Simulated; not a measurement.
# NbBiF: a trial structure relaxed, part 2 of 2

The task: take a trial cell of NbBiF to zero force and stress.

DFT PBE, scalar-relativistic, plane waves, PAW. Earlier steps stand in the parts before.

**4. Final relaxation**

The end of the coarse run is made exact in the group found at a tolerance of 0.06 Å and reduced to its primitive cell.

Contents of input.yaml:

```yaml
crystal:
  lattice:
    - [3.9618965894, 0.0, 0.0]
    - [0.0, 3.9618965894, 0.0]
    - [0.0, 0.0, 4.044195407]
  atoms:
    - { symbol: Nb, position: [0.5, 0.5, 0.5], spin: 0.63 }
    - { symbol: Bi, position: [0.0, 0.0, 0.0] }
    - { symbol: F, position: [0.5, 0.5, 0.0] }
basis:
  ecutwfc: 420
kpoints:
  mp_grid: { grid: [12, 12, 12] }
hamiltonian:
  xc: pbe
scf:
  occupations: { method: gaussian, width: 0.1 }
output:
  forces: true
  stress: true
  eigenvalues: true
  populations: true
magnetization:
  spin_polarized: true
relax:
  adjacent_minimum: "off"
  f_tol: 0.01
  max_steps: 80
  cell: { stress_tol: 0.05 }
```

The run is started by

```console
$ dft run input.yaml --threads 1 --pin off --max-ram 2048MiB --backend cpu --events-out ev --progress --plain --runs-dir out
```

The program printed:

```text
Warning: RAYON_NUM_THREADS=1 ignored (pool sized by the plan → 1); use --threads N
Engine: dft, aarch64-unknown-linux-gnu
Pseudopotentials: kind: paw
Pseudopotential: Nb, paw, valence charge 13, recommended cutoff 420 eV (normal), Nb.paw
Pseudopotential: Bi, paw, valence charge 15, recommended cutoff 420 eV (normal), Bi.paw
Pseudopotential: F, paw, valence charge 7, recommended cutoff 420 eV (normal), F.paw
Functional definition: PBE
  parameter kappa = 0.804
  parameter beta = 0.06672455060314922
  exchange = pbe_x(kappa = kappa, mu = beta*pi^2/3)
  correlation = pbe_c(beta = beta)
Crystal: 3 atoms, lattice volume = 63.480 Å³
Basis set: ecut = 420 eV, 1229 PW (Γ), exchange–correlation on 54×54×60 points (8 copies of the dense FFT grid, shifted against one another)
Bands: 22, of which v1, the nominal top of the filled ones, is band 18 counted from 1 (17 counted from 0)
Symmetry: 16 space group operations
Space group: P4/mmm (ITA 123), of the structure as read, at distance tolerance 4.0e-5 Å
Magnetic group: BNS 123.339 (UNI 999), of the structure as read, at distance tolerance 4.0e-5 Å
k-points: 196 of 1728
Non-local potential: Nb, projectors of the file, l = 0: 3, l = 1: 2, l = 2: 2, l = 3: 1
Non-local potential: Bi, projectors of the file, l = 0: 2, l = 1: 2, l = 2: 2, l = 3: 2
Non-local potential: F, projectors of the file, l = 0: 2, l = 1: 2, l = 2: 1
PAW form: soft (Blöchl's): semilocal exchange-correlation on the pseudo side does not see the compensation charge
PAW one-centre angular grid: Nb, 590 points (default); XC on 64 Gauss nodes
PAW one-centre angular grid: Bi, 590 points (default); XC on 64 Gauss nodes
PAW one-centre angular grid: F, 110 points (default); XC on 64 Gauss nodes
Initial density: superposition of atomic densities (chi_scale 0.1, normalization cell, long waves kept (reshape's long-wave potential 0.03 eV rms))
Starting moments: Σ|m| = 0.63 μB on 1 of 3 sites
Initial wavefunctions: pseudopotential atomic-orbital guess
Functional: x = pbe(κ = 0.804, μ = 0.2195149727645171), c = pbe(β = 0.06672455060314922)
SCF iter   1: F=—  HF=-17762.996122 eV  |F-HF|=—  |Δ(HF+E_count)|=         —  Δρ=1.37e-1 (↑1.37e-1 ↓1.33e-1)  dr2=5.03e1  dr2_m=8.15e-3  M=0.395 μB ∫|m|=0.538 μB  β_m=0.30  ethr=3.10e-3  ⟨swp⟩=5.9  Hψ=39073  notcnv=0
Mixer restart at iter 1: flushing history
preconditioner: auto → Kerker (q_TF=auto, 2.471 Å⁻¹)  [metal: Δε(μ)=0.012 eV  Ē_g=5.731 eV  σ=0.100 eV  W_gap=0.07  n_scr=18 (ndim 8)  ℏωp=18.1 eV  f_vac=0.000  D(μ)=2.38/eV (n_scr^D=18)]
spin=Collinear: Kerker preconditioning applied to the charge; magnetization (m = ρ↑ − ρ↓) channel mixes plain (no charge-response kernel on spin).
SCF iter   2: F=—  HF=-17755.466251 eV  |F-HF|=—  |Δ(HF+E_count)|=    7.53e0  Δρ=2.24e-2 (↑2.24e-2 ↓2.16e-2)  dr2=2.99e0  dr2_m=2.83e-3  M=0.566 μB ∫|m|=0.617 μB  β_m=0.31  ethr=3.10e-3  ⟨swp⟩=3.9  Hψ=24035  notcnv=0  defer=103
SCF iter   3: F=—  HF=-17755.366031 eV  |F-HF|=—  |Δ(HF+E_count)|=   1.00e-1  Δρ=1.80e-2 (↑1.80e-2 ↓1.75e-2)  dr2=1.71e0  dr2_m=2.18e-3  M=0.598 μB ∫|m|=0.649 μB  β_m=0.66  ethr=3.10e-3  ⟨swp⟩=1.9  Hψ=12461  notcnv=0  defer=46
SCF iter   4: F=—  HF=-17754.935621 eV  |F-HF|=—  |Δ(HF+E_count)|=   4.30e-1  Δρ=5.89e-3 (↑5.89e-3 ↓4.67e-3)  dr2=3.16e-2  dr2_m=2.10e-3  M=0.721 μB ∫|m|=0.802 μB  β_m=0.81  ethr=3.10e-3  ⟨swp⟩=2.8  Hψ=18391  notcnv=0  defer=40
SCF iter   5: F=—  HF=-17755.064792 eV  |F-HF|=—  |Δ(HF+E_count)|=         —  Δρ=8.68e-3 (↑8.68e-3 ↓5.87e-3)  dr2=2.35e-2  dr2_m=2.90e-2  M=1.060 μB ∫|m|=1.181 μB  β_m=0.81  ethr=9.04e-5  ⟨swp⟩=2.2  Hψ=18652  notcnv=0  defer=32
Mixer restart at iter 5: flushing history
SCF iter   6: F=—  HF=-17755.069841 eV  |F-HF|=—  |Δ(HF+E_count)|=   5.05e-3  Δρ=4.59e-3 (↑4.59e-3 ↓3.48e-3)  dr2=6.03e-3  dr2_m=8.55e-3  M=1.176 μB ∫|m|=1.334 μB  β_m=0.91  ethr=6.71e-5  ⟨swp⟩=2.0  Hψ=13884  notcnv=0  defer=36
SCF iter   7: F=—  HF=-17755.071916 eV  |F-HF|=—  |Δ(HF+E_count)|=   2.07e-3  Δρ=1.95e-3 (↑1.95e-3 ↓1.73e-3)  dr2=4.80e-3  dr2_m=9.30e-5  M=1.262 μB ∫|m|=1.470 μB  β_m=0.75  ethr=1.72e-5  ⟨swp⟩=2.1  Hψ=16470  notcnv=0  defer=41
SCF iter   8: F=—  HF=-17755.070843 eV  |F-HF|=—  |Δ(HF+E_count)|=         —  Δρ=5.05e-4 (↑2.92e-4 ↓5.05e-4)  dr2=3.09e-4  dr2_m=4.93e-5  M=1.274 μB ∫|m|=1.489 μB  β_m=0.75  ethr=1.37e-5  ⟨swp⟩=2.0  Hψ=13934  notcnv=0  defer=36
Mixer restart at iter 8: flushing history
SCF iter   9: F=—  HF=-17755.071018 eV  |F-HF|=—  |Δ(HF+E_count)|=   1.76e-4  Δρ=2.81e-4 (↑2.46e-4 ↓2.81e-4)  dr2=1.05e-4  dr2_m=2.26e-5  M=1.277 μB ∫|m|=1.497 μB  β_m=0.88  ethr=8.82e-7  ⟨swp⟩=2.0  Hψ=14392  notcnv=0  defer=36
SCF iter  10: F=—  HF=-17755.071036 eV  |F-HF|=—  |Δ(HF+E_count)|=   1.76e-5  Δρ=2.11e-4 (↑1.73e-4 ↓2.11e-4)  dr2=3.54e-5  dr2_m=1.07e-5  M=1.281 μB ∫|m|=1.505 μB  β_m=0.94  ethr=2.99e-7  ⟨swp⟩=2.0  Hψ=13922  notcnv=0  defer=36
SCF iter  11: F=—  HF=-17755.071388 eV  |F-HF|=—  |Δ(HF+E_count)|=   3.52e-4  Δρ=1.11e-4 (↑1.11e-4 ↓5.41e-5)  dr2=1.79e-5  dr2_m=1.57e-6  M=1.285 μB ∫|m|=1.511 μB  β_m=0.97  ethr=1.01e-7  ⟨swp⟩=2.0  Hψ=15156  notcnv=0  defer=36
SCF iter  12: F=—  HF=-17755.071389 eV  |F-HF|=—  |Δ(HF+E_count)|=   1.10e-6  Δρ=2.94e-5 (↑2.94e-5 ↓2.54e-5)  dr2=4.08e-7  dr2_m=3.63e-7  M=1.286 μB ∫|m|=1.512 μB  β_m=0.98  ethr=5.12e-8  ⟨swp⟩=2.0  Hψ=11297  notcnv=0  defer=34
SCF iter  13: F=—  HF=-17755.071389 eV  |F-HF|=—  |Δ(HF+E_count)|=   2.94e-7  Δρ=6.40e-6 (↑4.38e-6 ↓6.40e-6)  dr2=1.12e-7  dr2_m=5.48e-9  M=1.287 μB ∫|m|=1.513 μB  β_m=0.96  ethr=1.17e-9  ⟨swp⟩=2.0  Hψ=15132  notcnv=0  defer=34
SCF iter  14: F=—  HF=-17755.071389 eV  |F-HF|=—  |Δ(HF+E_count)|=   2.11e-8  Δρ=1.95e-6 (↑1.95e-6 ↓1.82e-6)  dr2=1.77e-8  dr2_m=3.56e-10  M=1.287 μB ∫|m|=1.513 μB  β_m=0.98  ethr=3.19e-10  ⟨swp⟩=2.0  Hψ=10150  notcnv=0  defer=34
SCF iter  15: F=-17755.071389 eV  HF=-17755.071389 eV  |F-HF|=2.69e-10  |Δ(HF+E_count)|=  1.89e-10  Δρ=3.18e-7 (↑3.14e-7 ↓3.18e-7)  dr2=4.18e-10  dr2_m=1.43e-12  M=1.287 μB ∫|m|=1.513 μB  ethr=5.05e-11  ⟨swp⟩=3.0  Hψ=26684  notcnv=0
SCF 1 converged in 15 iterations: F = -17755.071389 eV  dr2 = 4.18e-10
relax step   1: F+E_penalty+E_count = -17755.07138929 eV  Δ(F+E_penalty+E_count) = +0.000e0 eV  max|allowed force component| = 3.497e-29 eV/Å  Δτ_max = 0.0000 Å  P = -0.076 GPa  Ω = 63.480 Å³  (15 SCF iters, dr2 threshold 1.00e-7 eV, accepted)
Crystal: 3 atoms, lattice volume = 63.286 Å³
Initial density: handed on by an earlier stage of this run
Starting moments: Σ|m| = 0.63 μB on 1 of 3 sites; this step starts from the density that it was given
Initial wavefunctions: those handed on with the density
iter 1 solved again at ethr=3.90e-7 eV; its pass at ethr=3.10e-3 eV (dr2=1.37e-4 eV) is discarded
SCF iter   1: F=—  HF=-17755.071711 eV  |F-HF|=—  |Δ(HF+E_count)|=         —  Δρ=2.37e-4 (↑2.26e-4 ↓2.37e-4)  dr2=1.38e-4  dr2_m=1.32e-5  M=1.280 μB ∫|m|=1.504 μB  β_m=0.65  ethr=3.90e-7  ⟨swp⟩=2.0  Hψ=43158  notcnv=0
preconditioner: auto → Kerker (q_TF=auto, 2.273 Å⁻¹)  [metal: Δε(μ)=0.004 eV  Ē_g=13.934 eV  σ=0.100 eV  W_gap=0.02  n_scr=18 (ndim 8)  ℏωp=23.3 eV  f_vac=0.000  D(μ)=2.52/eV (n_scr^D=18)]
spin=Collinear: Kerker preconditioning applied to the charge; magnetization (m = ρ↑ − ρ↓) channel mixes plain (no charge-response kernel on spin).
SCF iter   2: F=—  HF=-17755.071677 eV  |F-HF|=—  |Δ(HF+E_count)|=   3.38e-5  Δρ=1.35e-4 (↑1.35e-4 ↓1.23e-4)  dr2=2.79e-5  dr2_m=1.17e-6  M=1.281 μB ∫|m|=1.505 μB  β_m=0.50  ethr=3.90e-7  ⟨swp⟩=2.0  Hψ=13326  notcnv=0
SCF iter   3: F=—  HF=-17755.071670 eV  |F-HF|=—  |Δ(HF+E_count)|=   6.68e-6  Δρ=5.17e-5 (↑5.17e-5 ↓5.04e-5)  dr2=1.29e-5  dr2_m=4.07e-7  M=1.281 μB ∫|m|=1.504 μB  β_m=0.65  ethr=7.97e-8  ⟨swp⟩=2.0  Hψ=12544  notcnv=0
SCF iter   4: F=—  HF=-17755.071666 eV  |F-HF|=—  |Δ(HF+E_count)|=   4.08e-6  Δρ=2.52e-5 (↑2.52e-5 ↓1.83e-5)  dr2=5.78e-7  dr2_m=1.34e-7  M=1.281 μB ∫|m|=1.505 μB  β_m=0.83  ethr=3.69e-8  ⟨swp⟩=2.0  Hψ=10750  notcnv=0
SCF iter   5: F=—  HF=-17755.071666 eV  |F-HF|=—  |Δ(HF+E_count)|=   1.08e-7  Δρ=3.70e-6 (↑3.70e-6 ↓2.42e-6)  dr2=4.04e-8  dr2_m=7.27e-10  M=1.282 μB ∫|m|=1.505 μB  β_m=0.91  ethr=1.65e-9  ⟨swp⟩=2.0  Hψ=13386  notcnv=0
SCF iter   6: F=—  HF=-17755.071666 eV  |F-HF|=—  |Δ(HF+E_count)|=   8.59e-9  Δρ=9.99e-7 (↑9.99e-7 ↓8.13e-7)  dr2=2.22e-9  dr2_m=8.83e-11  M=1.282 μB ∫|m|=1.505 μB  β_m=0.96  ethr=1.15e-10  ⟨swp⟩=2.0  Hψ=11191  notcnv=0
SCF iter   7: F=—  HF=-17755.071666 eV  |F-HF|=—  |Δ(HF+E_count)|=   1.23e-8  Δρ=9.44e-7 (↑9.44e-7 ↓6.36e-7)  dr2=3.25e-9  dr2_m=5.77e-11  M=1.282 μB ∫|m|=1.505 μB  β_m=0.96  ethr=6.35e-12  ⟨swp⟩=2.0  Hψ=15452  notcnv=0
SCF iter   8: F=-17755.071666 eV  HF=-17755.071666 eV  |F-HF|=2.09e-9  |Δ(HF+E_count)|=   3.99e-9  Δρ=7.58e-7 (↑7.58e-7 ↓4.87e-7)  dr2=2.40e-9  dr2_m=2.92e-11  M=1.282 μB ∫|m|=1.505 μB  ethr=6.35e-12  ⟨swp⟩=1.6  Hψ=26353  notcnv=0
SCF 2 converged in 8 iterations: F = -17755.071666 eV  dr2 = 2.40e-9
relax step   2: F+E_penalty+E_count = -17755.07166609 eV  Δ(F+E_penalty+E_count) = -2.768e-4 eV  max|allowed force component| = 1.285e-29 eV/Å  Δτ_max = 0.0000 Å  P = +0.097 GPa  Ω = 63.286 Å³  energy of the carried Pulay correction = +2.724e-4 eV  (8 SCF iters, dr2 threshold 2.61e-8 eV, accepted)
Crystal: 3 atoms, lattice volume = 63.381 Å³
iter 1 solved again at ethr=9.02e-8 eV; its pass at ethr=3.10e-3 eV (dr2=3.16e-5 eV) is discarded
SCF iter   1: F=—  HF=-17755.071575 eV  |F-HF|=—  |Δ(HF+E_count)|=         —  Δρ=1.16e-4 (↑1.12e-4 ↓1.16e-4)  dr2=3.25e-5  dr2_m=3.41e-6  M=1.285 μB ∫|m|=1.510 μB  β_m=0.65  ethr=9.02e-8  ⟨swp⟩=2.0  Hψ=43189  notcnv=0
preconditioner: auto → Kerker (q_TF=auto, 2.272 Å⁻¹)  [metal: Δε(μ)=0.001 eV  Ē_g=13.931 eV  σ=0.100 eV  W_gap=0.01  n_scr=18 (ndim 8)  ℏωp=23.3 eV  f_vac=0.000  D(μ)=2.52/eV (n_scr^D=18)]
spin=Collinear: Kerker preconditioning applied to the charge; magnetization (m = ρ↑ − ρ↓) channel mixes plain (no charge-response kernel on spin).
SCF iter   2: F=—  HF=-17755.071565 eV  |F-HF|=—  |Δ(HF+E_count)|=   1.02e-5  Δρ=6.61e-5 (↑6.61e-5 ↓6.03e-5)  dr2=6.56e-6  dr2_m=3.24e-7  M=1.285 μB ∫|m|=1.509 μB  β_m=0.51  ethr=9.02e-8  ⟨swp⟩=2.0  Hψ=13327  notcnv=0
SCF iter   3: F=—  HF=-17755.071563 eV  |F-HF|=—  |Δ(HF+E_count)|=   1.60e-6  Δρ=2.51e-5 (↑2.48e-5 ↓2.51e-5)  dr2=3.06e-6  dr2_m=1.05e-7  M=1.285 μB ∫|m|=1.510 μB  β_m=0.66  ethr=1.87e-8  ⟨swp⟩=2.0  Hψ=12544  notcnv=0
SCF iter   4: F=—  HF=-17755.071562 eV  |F-HF|=—  |Δ(HF+E_count)|=   9.28e-7  Δρ=1.23e-5 (↑1.23e-5 ↓8.72e-6)  dr2=1.53e-7  dr2_m=2.98e-8  M=1.284 μB ∫|m|=1.509 μB  β_m=0.83  ethr=8.75e-9  ⟨swp⟩=2.0  Hψ=10719  notcnv=0
SCF iter   5: F=—  HF=-17755.071562 eV  |F-HF|=—  |Δ(HF+E_count)|=   1.31e-8  Δρ=1.43e-6 (↑1.43e-6 ↓1.08e-6)  dr2=5.64e-9  dr2_m=1.19e-10  M=1.284 μB ∫|m|=1.509 μB  β_m=0.91  ethr=4.36e-10  ⟨swp⟩=2.0  Hψ=13313  notcnv=0
SCF iter   6: F=—  HF=-17755.071562 eV  |F-HF|=—  |Δ(HF+E_count)|=  2.51e-10  Δρ=5.85e-7 (↑5.85e-7 ↓3.06e-7)  dr2=6.17e-10  dr2_m=3.42e-11  M=1.284 μB ∫|m|=1.509 μB  β_m=0.93  ethr=1.61e-11  ⟨swp⟩=2.0  Hψ=11577  notcnv=0
SCF iter   7: F=-17755.071562 eV  HF=-17755.071562 eV  |F-HF|=1.08e-8  |Δ(HF+E_count)|=   4.98e-9  Δρ=1.81e-6 (↑1.81e-6 ↓1.02e-6)  dr2=1.22e-8  dr2_m=1.84e-10  M=1.284 μB ∫|m|=1.509 μB  ethr=1.76e-12  ⟨swp⟩=1.0  Hψ=25124  notcnv=0
SCF 3 converged in 7 iterations: F = -17755.071562 eV  dr2 = 1.22e-8
relax step   3: F+E_penalty+E_count = -17755.07156212 eV  Δ(F+E_penalty+E_count) = +1.040e-4 eV  max|allowed force component| = 2.235e-29 eV/Å  Δτ_max = 0.0000 Å  P = +0.007 GPa  Ω = 63.381 Å³  energy of the carried Pulay correction = +1.401e-4 eV  (7 SCF iters, dr2 threshold 2.63e-8 eV, accepted)
Initial wavefunctions: pseudopotential atomic-orbital guess (no wavefunctions were taken with the density)
iter 1 solved again at ethr=6.05e-8 eV; its pass at ethr=3.10e-3 eV (dr2=2.12e-5 eV) is discarded
SCF iter   1: F=—  HF=-17755.071434 eV  |F-HF|=—  |Δ(HF+E_count)|=         —  Δρ=4.97e-6 (↑4.97e-6 ↓4.96e-6)  dr2=1.08e-8  dr2_m=2.43e-11  M=1.284 μB ∫|m|=1.509 μB  β_m=0.65  ethr=6.05e-8  ⟨swp⟩=4.0  Hψ=62432  notcnv=0
preconditioner: auto → Kerker (q_TF=auto, 2.272 Å⁻¹)  [metal: Δε(μ)=0.003 eV  Ē_g=13.931 eV  σ=0.100 eV  W_gap=0.02  n_scr=18 (ndim 8)  ℏωp=23.3 eV  f_vac=0.000  D(μ)=2.52/eV (n_scr^D=18)]
spin=Collinear: Kerker preconditioning applied to the charge; magnetization (m = ρ↑ − ρ↓) channel mixes plain (no charge-response kernel on spin).
SCF iter   2: F=—  HF=-17755.071432 eV  |F-HF|=—  |Δ(HF+E_count)|=   1.32e-6  Δρ=2.09e-6 (↑2.09e-6 ↓1.99e-6)  dr2=5.21e-9  dr2_m=7.84e-11  M=1.284 μB ∫|m|=1.509 μB  β_m=0.48  ethr=3.08e-11  ⟨swp⟩=3.0  Hψ=18719  notcnv=0
SCF iter   3: F=—  HF=-17755.071432 eV  |F-HF|=—  |Δ(HF+E_count)|=  6.18e-11  Δρ=1.14e-6 (↑1.14e-6 ↓1.08e-6)  dr2=8.48e-10  dr2_m=1.77e-11  M=1.284 μB ∫|m|=1.509 μB  β_m=0.64  ethr=1.49e-11  ⟨swp⟩=2.0  Hψ=12762  notcnv=0
SCF iter   4: F=—  HF=-17755.071432 eV  |F-HF|=—  |Δ(HF+E_count)|=  4.07e-10  Δρ=2.35e-7 (↑2.35e-7 ↓2.01e-7)  dr2=1.01e-10  dr2_m=1.35e-12  M=1.284 μB ∫|m|=1.509 μB  β_m=0.82  ethr=2.42e-12  ⟨swp⟩=2.0  Hψ=11152  notcnv=0
SCF iter   5: F=—  HF=-17755.071432 eV  |F-HF|=—  |Δ(HF+E_count)|=  2.18e-11  Δρ=4.32e-8 (↑4.32e-8 ↓4.29e-8)  dr2=3.28e-12  dr2_m=9.28e-14  M=1.284 μB ∫|m|=1.509 μB  β_m=0.84  ethr=1.00e-12  ⟨swp⟩=1.9  Hψ=9238  notcnv=0
SCF iter   6: F=—  HF=-17755.071432 eV  |F-HF|=—  |Δ(HF+E_count)|=  1.46e-11  Δρ=4.41e-8 (↑4.41e-8 ↓2.12e-8)  dr2=5.07e-12  dr2_m=1.77e-13  M=1.284 μB ∫|m|=1.509 μB  β_m=0.92  ethr=1.00e-12  ⟨swp⟩=1.0  Hψ=8624  notcnv=0
SCF iter   7: F=-17755.071432 eV  HF=-17755.071432 eV  |F-HF|=7.28e-12  |Δ(HF+E_count)|=  1.46e-11  Δρ=1.61e-8 (↑1.61e-8 ↓1.43e-8)  dr2=8.85e-13  dr2_m=1.23e-14  M=1.284 μB ∫|m|=1.509 μB  ethr=1.00e-12  ⟨swp⟩=4.3  Hψ=36048  notcnv=0
SCF 4 converged in 7 iterations: F = -17755.071432 eV  dr2 = 8.85e-13
relax step   4: F+E_penalty+E_count = -17755.07143247 eV  Δ(F+E_penalty+E_count) = +1.296e-4 eV  max|allowed force component| = 2.222e-29 eV/Å  Δτ_max = 0.0000 Å  P = +0.003 GPa  Ω = 63.381 Å³  stress off target by 1.98e-2 GPa  SCF on the basis re-selected at this cell (its energy is not comparable with the rows above)  (7 SCF iters)
basis re-selected at this cell: Δ(F+E_penalty+E_count) = +1.296e-4 eV, ΔP = -0.004 GPa vs the last step (what re-selecting the basis moved, of the pressure what is left beyond the Pulay correction that the steps carried, after the strain that the cell walked since its last selection, with what the two solves' SCF thresholds leave and, on support functions, any second-order correction that the steps lacked; it is no measure of the basis error at this ecutwfc). This SCF's stress stands 1.98e-2 GPa from its target on what of the cell is left free (relax.cell.stress_tol is 5.00e-2 GPa) and its largest allowed force component is 2.22e-29 eV/Å (relax.f_tol is 1.00e-2 eV/Å): within both
SCF converged after 7 iterations
Magnetization: 1.2844 μB (18.1422 up, 16.8578 down)
Absolute magnetization: 1.5126 μB (∫|ρ↑−ρ↓|, with the PAW one-centre terms)
Spin contamination: 0.0462 ħ² per cell (⟨S²⟩ above its minimum at these occupations)
Per-site moments (μB) at R_I (Å): [(0.6127094791898211, 0.8341525419163736), (-0.05610196456331862, 1.1546835671161049), (0.01978525103208851, 0.8341525419163736)]
Free energy (F): -17755.071432 eV
Harris-Foulkes:  -17755.071432 eV  (|F-HF|=7.28e-12)
Internal energy: -17755.058846 eV  (E = F + TS)
E sigma→0 (E₀):  -17755.065139 eV
Entropy (-TS):   -0.012587 eV (-4.196 meV/atom)
Fermi energy:    11.781396 eV
--- Per-component energies (eV) ---
  E_band       = -251.514578
  E_kinetic    = 899.152125
  E_local      = -2959.684197  (includes V_loc(G=0)·N_el)
  E_nonlocal   = 755.386268
  E_hartree    = 984.391809
  E_xc         = -403.050663
  E_vxc        = -454.826540  (∫ρ·V_xc dr)
  E_paw        = -13937.891785  (= ΣΔE_a)
  E_vpaw       = -460.327478  (= ΣTr[D̂ρ^β])
  E_aug_tail   = 0.001642  (compensation charges beyond the density's cutoff)
  E_ewald      = -3093.364044
  E_smearing   = -0.012587  (= −TS)
  E_closure    = 0.000000  (closes the sum)
  Σ components = -17755.071432   (vs F -17755.071432, Δ=0.00e0)
--- Forces (eV/Å), atoms counted from 1 ---
  atom   1  Nb    -0.00000000     0.00000000     0.00000000
  atom   2  Bi     0.00000000    -0.00000000    -0.00000000
  atom   3  F     -0.00000000    -0.00000000     0.00000000
  max |Σ_I F_I| component: 6.02e-29 eV/Å
--- Stress (GPa, compression-positive) ---
       -0.005898      -0.000000      -0.000000
       -0.000000      -0.005898       0.000000
       -0.000000       0.000000       0.019822
  P = ⅓ Tr σ = 0.0027 GPa (0.027 kbar)
--- Band table (eV; the first three rows and the last of 392) ---
  k-point 0 ↑: bands = ["-44.4498", "-20.9527", "-20.3734", "-20.3734", "-14.7568", "-11.0331", "-11.0191", "-10.9332", "-10.9332", "-10.9273", "0.5373", "4.0324", "4.0676", "4.0676", "10.2720", "11.1215", "11.3505", "11.3505", "11.9002", "12.1451", "13.1907", "13.1907"]
  k-point 1 ↑: bands = ["-44.4495", "-20.9820", "-20.3731", "-20.3731", "-14.6906", "-11.0330", "-11.0190", "-10.9337", "-10.9337", "-10.9250", "0.5748", "3.8544", "4.0321", "4.0321", "10.2888", "10.3883", "11.4252", "11.4252", "11.9026", "12.8393", "13.2591", "13.2591"]
  k-point 2 ↑: bands = ["-44.4488", "-21.0597", "-20.3721", "-20.3721", "-14.5102", "-11.0327", "-11.0188", "-10.9349", "-10.9349", "-10.9189", "0.6821", "3.3930", "3.9388", "3.9388", "9.3521", "10.3358", "11.6208", "11.6208", "11.9093", "13.4695", "13.4695", "13.7769"]
  k-point 195 ↓: bands = ["-43.7316", "-20.6426", "-19.5628", "-19.5628", "-13.6593", "-10.9901", "-10.9846", "-10.9668", "-10.9668", "-10.9135", "1.9121", "1.9746", "3.1915", "3.1915", "8.6510", "11.1610", "11.1610", "13.5131", "14.0116", "14.0116", "14.6749", "14.9178"]
--- Relaxed structure (3 steps of the walk, 3 accepted, 1 SCFs on fresh bases) ---
  F+E_penalty+E_count = -17755.07143247 eV   max|allowed force component| = 2.222e-29 eV/Å   (the final SCF, on the basis selected at the relaxed cell)
  cell:  # Å, volume = 63.3811 Å³
    - [3.958713117248339, -9.563880874352953e-35, 0.0]
    - [-9.563880874352953e-35, 3.958713117248339, 0.0]
    - [0.0, 0.0, 4.04437596080666]
  atoms:
    - { symbol: Nb, position: [0.49999999999999994, 0.49999999999999994, 0.5] }
    - { symbol: Bi, position: [4.36457926140052e-37, -1.275809601406412e-37, 0.0] }
    - { symbol: F, position: [0.49999999999999994, 0.49999999999999994, 0.0] }
--- Löwdin populations: 3 sites ---
  site symbol       q [e]    m [muB]
     0     Nb     12.5662     1.4229
     1     Bi     14.9376    -0.1746
     2      F      7.3709     0.0148
  spilling = 0.003579 (of n_electrons = 35.000000)
```

It took 2.1 min on 1 thread of Arm Neoverse V2, shared host; peak memory 0.67 GiB.

Relaxation path:

| step | E - E(step 1) (eV/cell) | largest force component (eV/Å) | pressure (GPa) | volume (Å³) |
| --- | --- | --- | --- | --- |
| 1 | 0.0000 | 0.0000 | -0.08 | 63.48 |
| 2 | -0.0003 | 0.0000 | 0.10 | 63.29 |
| 3 | -0.0002 | 0.0000 | 0.01 | 63.38 |
| 4 | 0.0000 | 0.0000 | 0.00 | 63.38 |

Step 1 is the start. Step 4 repeats the geometry before it on a plane-wave basis chosen anew for that cell, so its energy need not be comparable with the rows above.

|  | before | after | change |
| --- | --- | --- | --- |
| a (Å) | 3.962 | 3.959 | -0.1 % |
| b (Å) | 3.962 | 3.959 | -0.1 % |
| c (Å) | 4.044 | 4.044 | 0.0 % |
| volume (Å³/atom) | 21.16 | 21.13 | -0.2 % |
| shortest distance (Å) | 2.022 | 2.022 | 0.0 % |
| space group (0.01 Å) | P4/mmm | P4/mmm | same |

Forces and stress were held to the start's 16 operations: a distortion of lower symmetry was not tested.

Site by site:

| atom | moment in the atom's sphere (μB) | Löwdin electrons |
| --- | --- | --- |
| Nb1 | 0.61 | 12.57 |
| Bi2 | -0.06 | 14.94 |
| F3 | 0.02 | 7.37 |

**5. What came out**

What follows sums up all 2 parts. Changes of volume or cell count from the first structure of part 1.

```
                                                              quantity                                                                      value
                                symmetry at the end (tolerance 0.05 Å)                                               space group P4/mmm (No. 123)
                                                     conventional cell  a = 3.959 Å, b = 3.959 Å, c = 4.044 Å, α = 90.00°, β = 90.00°, γ = 90.00°
                                                                volume                                                              21.13 Å³/atom
energy over the elements (uncorrected; H, N, O, F and Cl as molecules)                                                              -0.21 eV/atom
                                                       gap on the mesh                                                               none (metal)
                                                          total moment                                                               1.28 μB/cell
```

**Reading.** The space group P4/mmm (No. 123) is kept, and the volume per atom shrinks by 4.6 % from the first guess. It lies below the elements, which doesn't yet make it stable: competing phases were not computed in this session. No finished test with a distortion of lower symmetry is shown, so the end may be a saddle point. The runs treat Bi without spin-orbit coupling. Other magnetic orders were not searched.
